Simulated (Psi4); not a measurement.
# BCl2O (SMILES [O]B(Cl)Cl): UOMP2/aug-cc-pVDZ (density fitting for correlation)

What is the vertical electron affinity of BCl2O at UOMP2/aug-cc-pVDZ (density fitting for correlation)? 

The results are computed with Psi4 1.11.

1 further run of the same task is left out (it didn't finish).

**1. The molecule**

The species is BCl2O (4 atoms), meant as a doublet with charge 0. As SMILES, `[O]B(Cl)Cl`. Geometry: relaxed at PBE0-D4/def2-TZVP.

Bond lengths: O1–B2 1.328 Å, B2–Cl3 1.744 Å, B2–Cl4 1.744 Å. Angles: O1–B2–Cl3 117.7°, O1–B2–Cl4 117.7°, Cl3–B2–Cl4 124.6°.

**2. The energy at UOMP2/aug-cc-pVDZ (density fitting for correlation)**

Input file bcl2o.xyz:

```xyz
4
BCl2O
O      0.159300    -1.173100    -0.780100
B      0.021500    -0.075700    -0.045700
Cl    -1.514200     0.187800     0.737800
Cl     1.388900     1.000900     0.067700
```

Input file run.py:

```python
import psi4

psi4.set_memory('1600 MB')
psi4.set_num_threads(1)
psi4.core.set_output_file('run.log', False)

with open('bcl2o.xyz') as f:
    atoms = ''.join(f.readlines()[2:])
m = psi4.geometry('0 2\n' + atoms + 'symmetry c1\nno_reorient\nno_com')

options = {'reference': 'uhf', 'puream': True, 'e_convergence': 1e-09, 'd_convergence': 1e-08, 'scf_type': 'pk', 'num_frozen_docc': 12, 'maxiter': 200}
psi4.set_options(options)

e_tot = psi4.energy("omp2/aug-cc-pVDZ")
print(f'omp2/aug-cc-pVDZ energy: {e_tot:.10f} Eh')
```

Started as:

```
$ python run.py
```

run.log:

```text
[...]
  Running in c1 symmetry.
[...]
  Nuclear repulsion =  171.614520346409535
[...]
  Multiplicity = 2
[...]
  Nalpha       = 24
  Nbeta        = 23
[...]
    Number of basis functions: 100
[...]
   @UHF iter   1: -1018.34761381022111   -4.25835e-01   6.14953e-03 DIIS/ADIIS
[...]
   @UHF iter  16: -1018.66292111740609   -1.10276e-11   5.72473e-09 DIIS
[...]
   @S^2 Observed:                7.600532067E-01
[...]
    Orbital Energies [Eh]
    ---------------------
    Alpha Occupied:
       1A   -104.863419     2A   -104.863417     3A    -20.690951
       4A    -10.591749     5A    -10.591737     6A     -8.059885
       7A     -8.059884     8A     -8.056330     9A     -8.056329
      10A     -8.056233    11A     -8.056231    12A     -7.760614
      13A     -1.465214    14A     -1.160022    15A     -1.130512
      16A     -0.753931    17A     -0.744328    18A     -0.652100
      19A     -0.644179    20A     -0.566991    21A     -0.516120
      22A     -0.511511    23A     -0.490097    24A     -0.478221
    Alpha Virtual:
      25A      0.046337    26A      0.054458    27A      0.056539
[...]
  @UHF Final Energy: -1018.66292111740609
   => Energetics <=
    Nuclear Repulsion Energy =            171.6145203464095346
    One-Electron Energy =               -1747.9509257557654109
    Two-Electron Energy =                 557.6734842919497623
    Total Energy =                      -1018.6629211174060856
  UHF NO Occupations:
  HONO-2 :   22  A 1.9982817
  HONO-1 :   23  A 1.9981858
[...]
 Multipole Moments:
 ------------------------------------------------------------------------------------
     Multipole            Electronic (a.u.)      Nuclear  (a.u.)        Total (a.u.)
 ------------------------------------------------------------------------------------
 L = 1.  Multiply by 2.5417464519 to convert [e a0] to [Debye]
 Dipole X            :          1.4027004           -1.4138931           -0.0111927
 Dipole Y            :        -19.6482022           19.7374335            0.0892313
 Dipole Z            :        -13.5920689           13.6517595            0.0596906
 Magnitude           :                                                    0.1079373
[...]
	Warning: cc_lambda option is changed to TRUE
	For this residual convergence, default PCG convergence is:     1.00e-07
[...]
	DF-SCS-MP2 Total Energy (a.u.)     : -1019.16067096011147
	DF-SOS-MP2 Total Energy (a.u.)     : -1019.15103379925540
[...]
	DF-SCS-OMP2 Total Energy (a.u.)    : -1019.16805753742062
	DF-SOS-OMP2 Total Energy (a.u.)    : -1019.11733654729642
	DF-SCS(N)-OMP2 Total Energy (a.u.) : -1018.91232963828315
[...]
	DF-OMP2 Total Energy (a.u.)        : -1019.19069722937331
[...]
```

On the terminal:

```text
omp2/aug-cc-pVDZ energy: -1019.1906972294 Eh
```

It took 93 s on 1 thread of Intel Xeon Platinum 8259CL at 2.50GHz (Skylake/Cascade Lake), shared host; peak memory 0.46 GiB.

**3. The singlet anion at the same level**

Input file job.py:

```python
import psi4

psi4.set_memory('1600 MB')
psi4.set_num_threads(1)
psi4.core.set_output_file('output.dat', False)

geom = psi4.geometry("""
-1 1
O      0.159300    -1.173100    -0.780100
B      0.021500    -0.075700    -0.045700
Cl    -1.514200     0.187800     0.737800
Cl     1.388900     1.000900     0.067700
symmetry c1
""")

psi4.set_options({
    'basis': 'aug-cc-pVDZ',
    'puream': True,
    'e_convergence': 1e-09,
    'd_convergence': 1e-08,
    'scf_type': 'pk',
    'num_frozen_docc': 12,
})

e, wfn = psi4.energy("omp2", molecule=geom, return_wfn=True)
print(f'omp2 energy: {e:.10f} Eh')
```

Started as:

```
$ python job.py
```

output.dat:

```text
[...]
  Running in c1 symmetry.
[...]
  Nuclear repulsion =  171.614520346409535
[...]
  Multiplicity = 1
[...]
  Nalpha       = 24
  Nbeta        = 24
[...]
    Number of basis functions: 100
[...]
   @RHF iter   1: -1018.53343817178632   -6.11659e-01   6.56684e-03 DIIS/ADIIS
[...]
   @RHF iter  12: -1018.73131522590609   -1.70530e-12   2.71255e-09 DIIS
[...]
    Orbital Energies [Eh]
    ---------------------
    Doubly Occupied:
       1A   -104.646251     2A   -104.646247     3A    -20.281069
       4A    -10.376110     5A    -10.376099     6A     -7.843427
       7A     -7.843423     8A     -7.841130     9A     -7.841126
      10A     -7.840858    11A     -7.840854    12A     -7.483900
      13A     -1.036927    14A     -0.934111    15A     -0.913876
      16A     -0.470183    17A     -0.401679    18A     -0.356654
      19A     -0.342046    20A     -0.287568    21A     -0.278671
      22A     -0.276443    23A     -0.203969    24A     -0.192116
[...]
  @RHF Final Energy: -1018.73131522590609
   => Energetics <=
    Nuclear Repulsion Energy =            171.6145203464095346
    One-Electron Energy =               -1759.5821989233227214
    Two-Electron Energy =                 569.2363633510070713
    Total Energy =                      -1018.7313152259060871
[...]
 Multipole Moments:
 ------------------------------------------------------------------------------------
     Multipole            Electronic (a.u.)      Nuclear  (a.u.)        Total (a.u.)
 ------------------------------------------------------------------------------------
 L = 1.  Multiply by 2.5417464519 to convert [e a0] to [Debye]
 Dipole X            :         -0.2143205            0.0491758           -0.1651446
 Dipole Y            :          1.7068668           -0.3916392            1.3152276
 Dipole Z            :          1.1422661           -0.2620850            0.8801811
 Magnitude           :                                                    1.5911678
[...]
	Warning: cc_lambda option is changed to TRUE
	For this residual convergence, default PCG convergence is:     1.00e-07
[...]
	DF-MP2 Total Energy (a.u.)         : -1019.32307528794729
[...]
	DF-MP2 Total Energy (a.u.)         : -1019.33246926351467
[...]
	DF-OMP2 Total Energy (a.u.)        : -1019.33246926355719
[...]
```

The script printed:

```text
omp2 energy: -1019.3324692636 Eh
```

Run time: 39 s. Hardware: 1 thread of Intel Xeon Platinum 8259CL at 2.50GHz (Skylake/Cascade Lake), shared host; peak memory 0.46 GiB.

**4. Results**

At UOMP2/aug-cc-pVDZ (density fitting for correlation), 12 core orbitals frozen:

| quantity | value |
| --- | --- |
| doublet BCl2O: total energy | -1019.19070 Eh |
| doublet BCl2O: HOMO energy (Hartree–Fock orbitals) (highest over α and β) | -13.01 eV |
| doublet BCl2O: LUMO energy (Hartree–Fock orbitals) (lowest over α and β) | 0.57 eV |
| doublet BCl2O: correlation energy (12 core orbitals frozen) | -527.8 mEh |
| doublet BCl2O: ⟨S²⟩ of the reference determinant | 0.760 |
| singlet anion: total energy | -1019.33247 Eh |
| singlet anion: HOMO energy (Hartree–Fock orbitals) | -5.23 eV |
| singlet anion: LUMO energy (Hartree–Fock orbitals) | 4.58 eV |
| singlet anion: HOMO–LUMO gap (to an unbound level, set by the basis) | 9.81 eV |
| singlet anion: correlation energy (12 core orbitals frozen) | -601.2 mEh |
| vertical electron affinity (to the singlet anion) | 3.858 eV |

In words: At fixed nuclei the extra electron is bound by 3.86 eV (89 kcal/mol).
